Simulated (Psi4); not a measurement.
# DLPNO-MP2/def2-SVP (density fitting, core potential, density fitting for correlation, pno convergence tight) run of CH5In (InH2Me)

Aim: the energy change on altering one bond length of CH5In (InH2Me) at DLPNO-MP2/def2-SVP (density fitting, core potential, density fitting for correlation, pno convergence tight), from 2 runs. 

The calculation is run with Psi4 1.11.

1 further run of the same task is left out (set aside as unsound or not needed).

**1. The system as given**

CH5In: 7 atoms, total charge 0, spin state singlet. As SMILES, `[H][In]([H])[CH3]`. Geometry: a GFN2-xTB relaxation, a rough one for these elements and not checked as a minimum.

Bond lengths: In1–C4 2.214 Å, In1–H2 1.738 Å, In1–H3 1.738 Å, C4–H5 1.090 Å, C4–H6 1.090 Å, C4–H7 1.090 Å. Angles: In1–C4–H5 109.8°, In1–C4–H6 109.7°, In1–C4–H7 109.6°, H2–In1–C4 124.3°, H3–In1–C4 124.4°, H5–C4–H6 109.0°, H5–C4–H7 108.9°, H6–C4–H7 109.8°, H2–In1–H3 111.3°.

**2. The energy at DLPNO-MP2/def2-SVP (density fitting, core potential, density fitting for correlation, pno convergence tight)**

ch5in.inp

```
memory 1600 mb

molecule system {
  0 1
  In     1.07447938     1.87341779    -0.00024566
  H      4.34799525     2.12609307     0.05986652
  H     -0.35101663     4.83061241    -0.07916063
  C     -1.00954839    -1.75481858     0.00744552
  H     -1.18026625    -2.46699966    -1.91790194
  H     -2.89545727    -1.47100061     0.78795910
  H      0.01379500    -3.13730441     1.14203709
  units bohr
  symmetry c1
}

set {
  basis def2-SVP
  reference rhf
  scf_type df
  num_frozen_docc 5
  pno_convergence tight
}

energy("dlpno-mp2")
```

On the command line:

```bash
$ psi4 -n 1 ch5in.inp ch5in.out
```

ch5in.out:

```text
[...]
    !!!  WARNING: ECP capability is in beta. Please check occupations closely.  !!!
[...]
  Running in c1 symmetry.
[...]
  Nuclear repulsion =   67.333474684289087
[...]
  Multiplicity = 1
[...]
  Nalpha       = 16
  Nbeta        = 16
[...]
    Number of basis functions: 65
[...]
   @DF-RHF iter   1:  -229.82862538235776   -1.49524e+00   5.78896e-03 DIIS/ADIIS
[...]
    Orbital Energies [Eh]
    ---------------------
    Doubly Occupied:
       1A    -11.219095     2A     -5.376629     3A     -3.638441
       4A     -3.628669     5A     -3.627607     6A     -1.026972
       7A     -1.018544     8A     -1.018199     9A     -1.015482
      10A     -1.015041    11A     -0.899280    12A     -0.547631
      13A     -0.545852    14A     -0.536931    15A     -0.386722
      16A     -0.377435
[...]
  @DF-RHF Final Energy:  -229.91427923644392
   => Energetics <=
    Nuclear Repulsion Energy =             67.3334746842890866
    One-Electron Energy =                -522.7384472414314587
    Two-Electron Energy =                 225.4906933206984831
    Total Energy =                       -229.9142792364439174
[...]
 Multipole Moments:
 ------------------------------------------------------------------------------------
     Multipole            Electronic (a.u.)      Nuclear  (a.u.)        Total (a.u.)
 ------------------------------------------------------------------------------------
 L = 1.  Multiply by 2.5417464519 to convert [e a0] to [Debye]
 Dipole X            :         10.3709401          -10.5472352           -0.1762951
 Dipole Y            :         18.0712918          -18.3771215           -0.3058296
 Dipole Z            :         -0.0155487            0.0192511            0.0037024
 Magnitude           :                                                    0.3530233
[...]
  @LMP2 iter   4:  -0.245534862554 -7.228e-08  3.593e-07
[...]
```

It took 2 s on 1 thread of Intel Xeon 6975P-C (Granite Rapids), shared host; peak memory 0.24 GiB.

**3. The distorted shape at the same level**

ch5in.py

```python
import psi4

psi4.set_memory(1600000000)
psi4.set_num_threads(1)
psi4.set_output_file('output.dat', False)

mol = psi4.geometry("""
0 1
In     0.719438     0.678437     0.008221
H      2.451708     0.812147     0.040031
H     -0.185750     2.556250    -0.041890
C     -0.383382    -1.241543     0.012291
H     -0.473722    -1.618413    -1.006559
H     -1.381362    -1.091353     0.425321
H      0.158148    -1.973123     0.612691
units angstrom
symmetry c1
""")

psi4.set_options(dict(basis='def2-SVP', reference='rhf', scf_type='df', num_frozen_docc=5, pno_convergence='tight'))

E = psi4.energy('dlpno-mp2')
print(f'total energy {E:.8f} hartree = {E * 27.211386:.5f} eV')
```

On the command line:

```bash
$ python ch5in.py
```

output.dat:

```text
[...]
    !!!  WARNING: ECP capability is in beta. Please check occupations closely.  !!!
[...]
  Running in c1 symmetry.
[...]
  Nuclear repulsion =   66.152393838607352
[...]
  Multiplicity = 1
[...]
  Nalpha       = 16
  Nbeta        = 16
[...]
    Number of basis functions: 65
[...]
   @DF-RHF iter   1:  -229.81199568938328   -1.54836e+00   5.73427e-03 ADIIS/DIIS
[...]
    Orbital Energies [Eh]
    ---------------------
    Doubly Occupied:
       1A    -11.228346     2A     -5.388382     3A     -3.650335
       4A     -3.640537     5A     -3.639387     6A     -1.037716
       7A     -1.030273     8A     -1.029639     9A     -1.027006
      10A     -1.023182    11A     -0.907308    12A     -0.555293
      13A     -0.553611    14A     -0.524200    15A     -0.387188
      16A     -0.361276
[...]
  @DF-RHF Final Energy:  -229.89740239901539
   => Energetics <=
    Nuclear Repulsion Energy =             66.1523938386073524
    One-Electron Energy =                -520.1322325100891248
    Two-Electron Energy =                 224.0824362724663956
    Total Energy =                       -229.8974023990153910
[...]
 Multipole Moments:
 ------------------------------------------------------------------------------------
     Multipole            Electronic (a.u.)      Nuclear  (a.u.)        Total (a.u.)
 ------------------------------------------------------------------------------------
 L = 1.  Multiply by 2.5417464519 to convert [e a0] to [Debye]
 Dipole X            :         10.7534854          -10.7626200           -0.0091345
 Dipole Y            :         17.2448653          -17.9303074           -0.6854422
 Dipole Z            :          0.0067349            0.0073274            0.0140623
 Magnitude           :                                                    0.6856472
[...]
  @LMP2 iter   4:  -0.244728658854 -7.373e-08  3.707e-07
[...]
```

On the terminal:

```text
total energy -230.14213158 hartree = -6262.48638 eV
```

It took 2.1 s on 1 thread of Intel Xeon 6975P-C (Granite Rapids), shared host; peak memory 0.24 GiB.

**4. What came out**

At DLPNO-MP2/def2-SVP (density fitting, core potential, density fitting for correlation, pno convergence tight), 5 core orbitals frozen:

```
                                                          quantity          value
                                         first shape: total energy  -230.15981 Eh
                  first shape: HOMO energy (Hartree–Fock orbitals)      -10.27 eV
                  first shape: LUMO energy (Hartree–Fock orbitals)        0.96 eV
                first shape: HOMO–LUMO gap (Hartree–Fock orbitals)       11.23 eV
          first shape: correlation energy (5 core orbitals frozen)     -245.5 mEh
                                     distorted shape: total energy  -230.14213 Eh
              distorted shape: HOMO energy (Hartree–Fock orbitals)       -9.83 eV
              distorted shape: LUMO energy (Hartree–Fock orbitals)        0.85 eV
            distorted shape: HOMO–LUMO gap (Hartree–Fock orbitals)       10.68 eV
      distorted shape: correlation energy (5 core orbitals frozen)     -244.7 mEh
energy change with the In1–H3 bond stretched from 1.738 to 2.085 Å       0.481 eV
```

What this shows: With the In1–H3 bond stretched from 1.738 to 2.085 Å the energy rises by 0.48 eV (46.4 kJ/mol). The first shape isn't relaxed at this level, so the change isn't measured from a minimum.
